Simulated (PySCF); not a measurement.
# TbF₂ (+2): ligand-field states

Wanted: ligand-field states for TbF₂ (+2).

Programs: PySCF 2.14.0, with routines of our own; each step states its level. All values are computed. Atoms count from 0.

## (1) The system as given

3 atoms, charge 2, states of the metal's open shell are computed; geometry from: model geometry, bond lengths from ionic radii.

## (2) Ligand-field states: state-averaged CASSCF

The job: settings as JSON, then the geometry in Å.

```
{"job": {"kind": "lf", "basis": {"metal": "x2c-TZVPall", "ligand": "x2c-SVPall"}, "nevpt": false, "roots": {"8": 1, "6": 48, "4": 120, "2": 113}}, "charge": 2, "metal": "Tb", "open_shell": "f7"}
Tb     0.000000     0.000000     0.000000
F      0.000000     0.000000     1.820000
F      0.000000     0.000000    -1.820000
```

With the program's defaults for keys left out, this is: state-averaged CASSCF of the metal f shell, state-interaction spin-orbit coupling.

Launch:

```bash
$ OMP_NUM_THREADS=1 python lf_run.py task.json out
```

One launch serves the whole session: the jobs run in the order shown.

What it wrote:

```text
basis functions 132, electrons 81, active (7e, 7o)
stage 1: DIIS on the effective Fock matrix, level shift 0.30
cycle   1  E = -11901.1652673870  dE = -1.190e+04  max|g| = 1.874e+00
cycle   2  E = -11902.4803185339  dE = -1.315e+00  max|g| = 7.792e-01
cycle   3  E = -11902.4897763104  dE = -9.458e-03  max|g| = 5.577e-01
cycle   4  E = -11902.7016878053  dE = -2.119e-01  max|g| = 2.432e-01
cycle   5  E = -11902.7194512851  dE = -1.776e-02  max|g| = 2.016e-01
cycle   6  E = -11902.6749567228  dE =  4.449e-02  max|g| = 2.784e-01
cycle   7  E = -11902.4030785328  dE =  2.719e-01  max|g| = 7.125e-01
cycle   8  E = -11900.4137467404  dE =  1.989e+00  max|g| = 1.756e+00
cycle   9  E = -11899.2708919329  dE =  1.143e+00  max|g| = 1.719e+00
cycle  10  E = -11898.9416036209  dE =  3.293e-01  max|g| = 2.022e+00
cycle  11  E = -11900.2059946320  dE = -1.264e+00  max|g| = 1.686e+00
cycle  12  E = -11900.8597212073  dE = -6.537e-01  max|g| = 1.612e+00
cycle  13  E = -11900.4654737611  dE =  3.942e-01  max|g| = 1.759e+00
cycle  14  E = -11900.6646475204  dE = -1.992e-01  max|g| = 1.634e+00
cycle  15  E = -11900.7765571244  dE = -1.119e-01  max|g| = 1.423e+00
stage 2: quasi-Newton rotations from the point of smallest gradient
cycle  17  E = -11902.7288598264  dE = -9.409e-03  max|g| = 1.558e-01
cycle  18  E = -11902.7524224676  dE = -2.356e-02  max|g| = 7.494e-02
cycle  19  E = -11902.7551299482  dE = -2.707e-03  max|g| = 2.100e-02
cycle  20  E = -11902.7557857854  dE = -6.558e-04  max|g| = 1.080e-02
cycle  21  E = -11902.7558592981  dE = -7.351e-05  max|g| = 4.588e-03
cycle  22  E = -11902.7558679622  dE = -8.664e-06  max|g| = 1.269e-03
cycle  23  E = -11902.7558689159  dE = -9.536e-07  max|g| = 3.596e-04
cycle  24  E = -11902.7558689830  dE = -6.719e-08  max|g| = 6.575e-05
cycle  25  E = -11902.7558689881  dE = -5.026e-09  max|g| = 2.493e-05
cycle  26  E = -11902.7558689884  dE = -3.838e-10  max|g| = 7.287e-06
converged average energy = -11902.7558689884

 mult deg   label        CASSCF/cm-1   NEVPT2/cm-1
   8   1   8Sigmau-            0.0
   6   2   6Piu            39517.2
   6   1   6Sigmau+        42415.1
   6   2   6Deltau         43037.9
   6   1   6Sigmau-        44065.7
   6   2   6Phiu           44077.5
   6   2   6Gammau         44774.5
   6   2   6Hu             45095.7
   6   2   6Iu             45574.3
   6   2   6Piu            45978.5
   6   2   6Deltau         49378.3
   6   1   6Sigmau-        49957.7
   6   2   6Piu            51542.4
   6   2   6Phiu           59170.3
   6   2   6Deltau         66065.6
   4   2   4Piu            66330.5
   6   2   6Piu            66340.4
   6   1   6Sigmau-        66657.8
   4   2   4Deltau         66811.3
   4   2   4Ku             66938.0
   4   2   4Iu             66941.2
   4   2   4Hu             67394.7
   6   2   6Gammau         67475.8
   4   2   4Lu             67503.9
   4   2   4Phiu           67741.0
   4   2   4Gammau         67784.9
   4   2   4Deltau         68316.6
   4   2   4Mu             68656.6
   4   4   4N              68713.8
   4   1   4Sigmau-        68967.6
   4   1   4Sigmau-        69260.5
   4   2   4Deltau         69410.6
   4   1   4Sigmau+        69502.7
   6   1   6Sigmau+        69756.8
   4   2   4Phiu           70632.0
   4   2   4Piu            70671.5
   4   2   4Deltau         70901.9
   4   2   4Hu             70954.1
   6   2   6Piu            70979.2
   4   2   4Gammau         71373.6
   4   2   4Lu             71893.1
   4   2   4Gammau         72168.2
   4   2   4Iu             72267.2
   4   2   4Hu             72669.2
   6   2   6Deltau         72672.6
   4   2   4Piu            72708.8
   4   1   4Sigmau-        72730.7
   4   2   4Phiu           72749.1
   4   2   4Ku             73059.5
   6   2   6Phiu           73296.6
   4   2   4Gammau         73496.4
   4   2   4Deltau         73813.8
   4   2   4Phiu           73954.8
   4   1   4Sigmau+        74008.1
   4   2   4Piu            74345.5
   4   2   4Phiu           75097.4
   4   1   4Sigmau+        75498.3
   4   2   4Hu             75940.8
   4   2   4Ku             76289.9
   4   2   4Piu            76683.2

spin-orbit levels / cm-1
      0.00  x2  8Sigmau- 0.97
      4.69  x2  8Sigmau- 0.97
      8.11  x2  8Sigmau- 0.97
      9.94  x2  8Sigmau- 0.97
  37650.22  x2  6Piu 0.81 4Deltau 0.04 6Deltau 0.03
  37897.37  x2  6Piu 0.82 6Deltau 0.05 6Deltau 0.04
  38329.75  x2  6Piu 0.84 6Deltau 0.05 6Deltau 0.03
  38936.59  x2  6Piu 0.87 6Deltau 0.04
  39680.21  x2  6Piu 0.89
  40453.65  x2  6Piu 0.87 6Sigmau+ 0.06
  41111.20  x2  6Sigmau+ 0.79 6Sigmau- 0.09 6Sigmau- 0.04
  41286.47  x2  6Sigmau+ 0.74 6Piu 0.07 6Piu 0.06
  41385.98  x2  6Sigmau+ 0.80 6Piu 0.08
  42332.89  x2  6Deltau 0.96
  42520.53  x2  6Deltau 0.87 6Piu 0.04
  42670.67  x2  6Deltau 0.75 6Phiu 0.08 6Piu 0.04
  42907.41  x2  6Deltau 0.72 6Phiu 0.10 6Piu 0.03
  43337.35  x2  6Deltau 0.71 6Sigmau- 0.11 6Phiu 0.07
  43623.14  x2  6Phiu 0.95
  43660.92  x2  6Phiu 0.85 6Gammau 0.07 6Hu 0.03
  43691.43  x2  6Phiu 0.65 6Gammau 0.16 6Hu 0.08
  43858.79  x2  6Phiu 0.47 6Gammau 0.22 6Hu 0.12
  43903.84  x2  6Deltau 0.49 6Sigmau- 0.41
  44155.48  x2  6Sigmau- 0.62 6Phiu 0.22 6Gammau 0.09
  44226.07  x2  6Deltau 0.53 6Sigmau- 0.42
  44341.64  x2  6Phiu 0.34 6Sigmau- 0.29 6Gammau 0.17
  44543.57  x2  6Sigmau- 0.91
  44557.56  x2  6Hu 0.28 6Iu 0.26 6Phiu 0.21
  44653.43  x2  6Gammau 0.94
  44700.84  x2  6Gammau 0.57 6Hu 0.20 6Phiu 0.11
```

Wall time 48 s (1 thread of Arm Neoverse N1, shared host); peak memory 0.6 GiB.

From this job:

| quantity | value |
| --- | --- |
| spin-orbit constant ζ | 1827 cm⁻¹ |

Powder susceptibility:

| T (K) | χT (cm³ K/mol) | μ(eff) |
| --- | --- | --- |
| 2 | 7.024 | 7.50 |
| 5 | 7.570 | 7.78 |
| 10 | 7.758 | 7.88 |
| 20 | 7.815 | 7.91 |
| 30 | 7.825 | 7.91 |
| 50 | 7.831 | 7.91 |
| 75 | 7.832 | 7.91 |
| 100 | 7.833 | 7.92 |
| 150 | 7.834 | 7.92 |
| 200 | 7.834 | 7.92 |
| 250 | 7.834 | 7.92 |
| 300 | 7.834 | 7.92 |

## (3) Ligand-field states: state-averaged CASSCF (bond angle at 170°)

The job: settings as JSON, then the geometry in Å.

```
{"job": {"kind": "lf", "basis": {"metal": "x2c-TZVPall", "ligand": "x2c-SVPall"}, "nevpt": false, "roots": {"8": 1, "6": 48, "4": 120, "2": 113}, "reuse": true}, "charge": 2, "metal": "Tb", "open_shell": "f7"}
Tb     0.000000     0.000000     0.000000
F      0.158623     0.000000     1.813074
F      0.158623     0.000000    -1.813074
```

With the program's defaults for keys left out, this is: state-averaged CASSCF of the metal f shell, state-interaction spin-orbit coupling.

What it wrote:

```text
basis functions 132, electrons 81, active (7e, 7o)
start from the orbitals of the previous structure
stage 1: DIIS on the effective Fock matrix, level shift 0.30
cycle   1  E = -11901.6220025057  dE = -1.190e+04  max|g| = 3.365e+01
cycle   2  E = -11902.6733235428  dE = -1.051e+00  max|g| = 4.529e-01
cycle   3  E = -11902.1414777143  dE =  5.318e-01  max|g| = 7.991e-01
cycle   4  E = -11902.4563345603  dE = -3.149e-01  max|g| = 4.573e-01
cycle   5  E = -11901.3293910635  dE =  1.127e+00  max|g| = 1.395e+00
cycle   6  E = -11900.4528788048  dE =  8.765e-01  max|g| = 1.524e+00
cycle   7  E = -11898.7944164474  dE =  1.658e+00  max|g| = 2.198e+00
cycle   8  E = -11898.7059956762  dE =  8.842e-02  max|g| = 2.074e+00
cycle   9  E = -11898.0894741525  dE =  6.165e-01  max|g| = 2.430e+00
cycle  10  E = -11898.6757383310  dE = -5.863e-01  max|g| = 2.085e+00
cycle  11  E = -11898.0716438141  dE =  6.041e-01  max|g| = 2.406e+00
cycle  12  E = -11898.6906958586  dE = -6.191e-01  max|g| = 2.063e+00
cycle  13  E = -11898.1451502329  dE =  5.455e-01  max|g| = 2.430e+00
cycle  14  E = -11898.5451558986  dE = -4.000e-01  max|g| = 2.075e+00
cycle  15  E = -11900.9402460534  dE = -2.395e+00  max|g| = 1.342e+00
stage 2: quasi-Newton rotations from the point of smallest gradient
cycle  17  E = -11902.7476909232  dE = -7.437e-02  max|g| = 8.785e-02
cycle  18  E = -11902.7502252442  dE = -2.534e-03  max|g| = 1.082e-01
cycle  19  E = -11902.7575346501  dE = -7.309e-03  max|g| = 1.998e-02
cycle  20  E = -11902.7578385575  dE = -3.039e-04  max|g| = 7.786e-03
cycle  21  E = -11902.7579338341  dE = -9.528e-05  max|g| = 2.094e-03
cycle  22  E = -11902.7579466289  dE = -1.279e-05  max|g| = 9.197e-04
cycle  23  E = -11902.7579491183  dE = -2.489e-06  max|g| = 1.820e-04
cycle  24  E = -11902.7579491938  dE = -7.549e-08  max|g| = 7.825e-05
cycle  25  E = -11902.7579492122  dE = -1.845e-08  max|g| = 3.421e-05
cycle  26  E = -11902.7579492142  dE = -1.937e-09  max|g| = 1.297e-05
cycle  27  E = -11902.7579492146  dE = -4.384e-10  max|g| = 4.541e-06
converged average energy = -11902.7579492146

 mult deg   label        CASSCF/cm-1   NEVPT2/cm-1
   8   1   8A2                 0.0
   6   1   6A1             39749.1
   6   1   6B2             39816.8
   6   1   6B1             42459.8
   6   1   6A2             43274.7
   6   1   6B1             43275.8
   6   1   6B2             44199.3
   6   1   6A1             44199.3
   6   1   6A2             44210.3
   6   1   6B1             44838.7
   6   1   6A2             44838.7
   6   1   6B2             45151.4
   6   1   6A1             45151.4
   6   1   6B1             45609.9
   6   1   6A2             45609.9
   6   1   6B2             45910.8
   6   1   6A1             45961.0
   6   1   6B1             49486.1
   6   1   6A2             49486.3
   6   1   6A2             50025.3
   6   1   6B2             51520.0
   6   1   6A1             51538.0
   6   1   6B2             59586.0
   6   1   6A1             59586.0
   6   1   6B1             66151.1
   6   1   6A2             66151.2
   6   1   6B2             66430.0
   6   1   6A1             66480.9
   4   1   4B2             66633.6
   4   1   4A1             66662.5
   6   1   6A2             66796.4
   4   1   4B1             67125.0
   4   1   4A2             67125.3
   4   1   4B2             67214.4
   4   1   4A1             67214.4
   4   1   4B1             67220.5
   4   1   4A2             67220.5
   6   1   6B1             67561.7
   6   1   6A2             67561.7
   4   1   4B2             67644.7
   4   1   4A1             67644.7
   4   1   4B1             67744.1
   4   1   4A2             67744.1
   4   1   4B2             67983.9
   4   1   4A1             67984.0
   4   1   4B1             68006.3
   4   1   4A2             68006.3
   4   1   4B1             68487.0
   4   1   4A2             68488.1
   4   1   4B2             68760.6
   4   1   4A1             68760.6
   4   1   4B1             68821.7
   4   1   4A2             68821.7
   4   1   4A1             68857.3
   4   1   4B2             68902.0
   4   1   4A2             69091.1
   4   1   4A2             69353.2
   4   1   4B1             69735.2
   4   1   4A2             69736.8
   6   1   6B1             69797.8

spin-orbit levels / cm-1
      0.00  x2  8A2 0.97
      4.62  x2  8A2 0.97
      7.97  x2  8A2 0.97
      9.77  x2  8A2 0.97
  37881.81  x2  6A1 0.41 6B2 0.40
  38145.37  x2  6A1 0.42 6B2 0.39
  38585.22  x2  6A1 0.46 6B2 0.38
  39196.54  x2  6B2 0.48 6A1 0.40
  39933.29  x2  6B2 0.46 6A1 0.43
  40690.92  x2  6B2 0.42 6A1 0.41 6B1 0.10
  41170.68  x2  6B1 0.80 6A2 0.09 6A2 0.03
  41349.34  x2  6B1 0.71 6B2 0.05 6A1 0.05
  41430.82  x2  6B1 0.79 6A1 0.04 6B2 0.04
  42621.48  x2  6A2 0.48 6B1 0.48
  42774.51  x2  6A2 0.43 6B1 0.43
  42889.04  x2  6A2 0.36 6B1 0.36 6B2 0.05
  43102.41  x2  6B1 0.35 6A2 0.35 6A1 0.06
  43514.42  x2  6A2 0.34 6B1 0.34 6A2 0.13
  43779.08  x2  6B2 0.48 6A1 0.48
  43801.65  x2  6B2 0.42 6A1 0.42 6B1 0.04
  43817.85  x2  6A1 0.31 6B2 0.31 6A2 0.08
  43977.30  x2  6B2 0.22 6A1 0.22 6B1 0.11
  44062.82  x2  6A2 0.44 6B1 0.23 6A2 0.23
  44275.74  x2  6A2 0.57 6B2 0.13 6A1 0.13
  44396.29  x2  6A2 0.37 6A2 0.28 6B1 0.28
  44473.41  x2  6A2 0.35 6B2 0.14 6A1 0.14
  44616.61  x2  6A2 0.14 6B1 0.14 6A1 0.13
  44670.05  x2  6A2 0.89
  44720.26  x2  6B1 0.47 6A2 0.47
  44765.09  x2  6B1 0.28 6A2 0.28 6A1 0.10
```

It took 35 s on 1 thread of Arm Neoverse N1, shared host; peak memory 0.62 GiB.

In short:

| quantity | value |
| --- | --- |
| spin-orbit constant ζ | 1828 cm⁻¹ |

Powder susceptibility:

| T (K) | χT (cm³ K/mol) | μ(eff) |
| --- | --- | --- |
| 2 | 7.035 | 7.50 |
| 20 | 7.816 | 7.91 |
| 100 | 7.833 | 7.92 |
| 300 | 7.834 | 7.92 |

## (4) Ligand-field states: state-averaged CASSCF (bond angle at 160°)

Settings changed since step 3:

```diff
@@ -2,3 +2,3 @@
 Tb     0.000000     0.000000     0.000000
-F      0.158623     0.000000     1.813074
-F      0.158623     0.000000    -1.813074
+F      0.316040     0.000000     1.792350
+F      0.316040     0.000000    -1.792350
```

Method: state-averaged CASSCF of the metal f shell, state-interaction spin-orbit coupling.

What it wrote:

```text
basis functions 132, electrons 81, active (7e, 7o)
start from the orbitals of the previous structure
stage 1: DIIS on the effective Fock matrix, level shift 0.30
cycle   1  E = -11901.6302750724  dE = -1.190e+04  max|g| = 3.944e+01
cycle   2  E = -11902.6784941308  dE = -1.048e+00  max|g| = 4.593e-01
cycle   3  E = -11902.1835568404  dE =  4.949e-01  max|g| = 8.239e-01
cycle   4  E = -11902.4209584224  dE = -2.374e-01  max|g| = 4.838e-01
cycle   5  E = -11900.7007111698  dE =  1.720e+00  max|g| = 1.740e+00
cycle   6  E = -11901.0850076866  dE = -3.843e-01  max|g| = 1.175e+00
cycle   7  E = -11899.2882696283  dE =  1.797e+00  max|g| = 2.427e+00
cycle   8  E = -11899.1808761264  dE =  1.074e-01  max|g| = 2.287e+00
cycle   9  E = -11897.9403361380  dE =  1.241e+00  max|g| = 2.707e+00
cycle  10  E = -11896.6391203735  dE =  1.301e+00  max|g| = 2.558e+00
cycle  11  E = -11894.9010414434  dE =  1.738e+00  max|g| = 3.423e+00
cycle  12  E = -11895.6648209164  dE = -7.638e-01  max|g| = 2.863e+00
cycle  13  E = -11895.5792121627  dE =  8.561e-02  max|g| = 3.363e+00
cycle  14  E = -11895.9719801209  dE = -3.928e-01  max|g| = 2.754e+00
cycle  15  E = -11900.1069325740  dE = -4.135e+00  max|g| = 1.796e+00
stage 2: quasi-Newton rotations from the point of smallest gradient
cycle  17  E = -11902.7511438597  dE = -7.265e-02  max|g| = 1.063e-01
cycle  18  E = -11902.7544112647  dE = -3.267e-03  max|g| = 1.120e-01
cycle  19  E = -11902.7630596433  dE = -8.648e-03  max|g| = 1.966e-02
cycle  20  E = -11902.7634346690  dE = -3.750e-04  max|g| = 7.685e-03
cycle  21  E = -11902.7635526547  dE = -1.180e-04  max|g| = 2.802e-03
cycle  22  E = -11902.7635673412  dE = -1.469e-05  max|g| = 1.033e-03
cycle  23  E = -11902.7635706068  dE = -3.266e-06  max|g| = 1.698e-04
cycle  24  E = -11902.7635706767  dE = -6.987e-08  max|g| = 7.773e-05
cycle  25  E = -11902.7635706944  dE = -1.768e-08  max|g| = 2.561e-05
cycle  26  E = -11902.7635706959  dE = -1.559e-09  max|g| = 1.178e-05
cycle  27  E = -11902.7635706963  dE = -3.383e-10  max|g| = 3.157e-06
converged average energy = -11902.7635706963

 mult deg   label        CASSCF/cm-1   NEVPT2/cm-1
   8   1   8A2                 0.0
   6   1   6A1             40355.6
   6   1   6B2             40598.1
   6   1   6B1             42573.1
   6   1   6A2             43865.5
   6   1   6B1             43874.5
   6   1   6A1             44508.4
   6   1   6B2             44508.9
   6   1   6A2             44580.7
   6   1   6B1             45008.4
   6   1   6A2             45008.4
   6   1   6B2             45298.7
   6   1   6A1             45298.7
   6   1   6B1             45702.9
   6   1   6A2             45702.9
   6   1   6B2             45734.0
   6   1   6A1             45909.5
   6   1   6B1             49793.2
   6   1   6A2             49797.1
   6   1   6A2             50213.5
   6   1   6B2             51472.4
   6   1   6A1             51539.7
   6   1   6B2             60731.8
   6   1   6A1             60731.9
   6   1   6B1             66365.4
   6   1   6A2             66366.4
   6   1   6B2             66684.2
   6   1   6A1             66859.5
   6   1   6A2             67169.5
   4   1   4B2             67422.1
   4   1   4A1             67534.7
   6   1   6B1             67796.8
   6   1   6A2             67796.8
   4   1   4B2             67923.5
   4   1   4A1             67923.5
   4   1   4B1             67925.5
   4   1   4A2             67930.8
   4   1   4B1             67940.2
   4   1   4A2             67940.2
   4   1   4B2             68278.8
   4   1   4A1             68278.8
   4   1   4B1             68342.6
   4   1   4A2             68342.6
   4   1   4B1             68574.8
   4   1   4A2             68574.9
   4   1   4B2             68609.1
   4   1   4A1             68609.4
   4   1   4B1             68908.1
   4   1   4A2             68910.6
   4   1   4B2             69033.2
   4   1   4A1             69033.2
   4   1   4B1             69108.8
   4   1   4A2             69108.8
   4   1   4A1             69208.8
   4   1   4B2             69353.2
   4   1   4A2             69410.0
   4   1   4A2             69593.5
   6   1   6B1             69904.1
   4   1   4B1             70511.7
   4   1   4A2             70550.1

spin-orbit levels / cm-1
      0.00  x2  8A2 0.97
      4.40  x2  8A2 0.97
      7.54  x2  8A2 0.97
      9.36  x2  8A2 0.97
  38475.24  x2  6A1 0.43 6B2 0.38
  38782.15  x2  6A1 0.46 6B2 0.36
  39235.04  x2  6A1 0.56 6B2 0.28 6B1 0.03
  39882.03  x2  6B2 0.57 6A1 0.30
  40587.75  x2  6B2 0.47 6A1 0.39 6B1 0.05
  41235.45  x2  6B1 0.41 6B2 0.25 6A1 0.24
  41321.70  x2  6B1 0.81 6A2 0.09
  41545.94  x2  6B1 0.77 6B2 0.05 6A1 0.04
  41575.27  x2  6B1 0.41 6B2 0.23 6A1 0.20
  43359.01  x2  6A2 0.48 6B1 0.48
  43410.07  x2  6A2 0.41 6B1 0.41 6A1 0.03
  43424.29  x2  6A2 0.32 6B1 0.31 6B2 0.08
  43580.44  x2  6B1 0.32 6A2 0.31 6A1 0.08
  43944.77  x2  6A2 0.30 6B1 0.30 6A2 0.18
  44138.90  x2  6B2 0.27 6A1 0.26 6B1 0.08
  44158.46  x2  6B2 0.41 6A1 0.41 6A2 0.04
  44176.75  x2  6A1 0.47 6B2 0.47
  44286.33  x2  6A1 0.16 6B2 0.16 6B1 0.11
  44456.93  x2  6A2 0.46 6B1 0.20 6A2 0.20
  44577.69  x2  6A2 0.45 6B2 0.14 6A1 0.14
  44772.40  x2  6B1 0.15 6A2 0.15 6B2 0.13
  44806.59  x2  6A2 0.36 6A2 0.23 6B1 0.22
  44834.19  x2  6A2 0.38 6B1 0.19 6A2 0.18
  44896.02  x2  6A2 0.47 6B1 0.47
  44925.36  x2  6B1 0.20 6A2 0.20 6B2 0.10
  44956.68  x2  6A2 0.14 6A1 0.13 6B2 0.13
```

Wall time 35 s (1 thread of Arm Neoverse N1, shared host); peak memory 0.62 GiB.

From this job:

| quantity | value |
| --- | --- |
| spin-orbit constant ζ | 1831 cm⁻¹ |

Powder susceptibility:

| T (K) | χT (cm³ K/mol) | μ(eff) |
| --- | --- | --- |
| 2 | 7.066 | 7.52 |
| 20 | 7.818 | 7.91 |
| 100 | 7.834 | 7.92 |
| 300 | 7.835 | 7.92 |

[end of part 1 of 2]
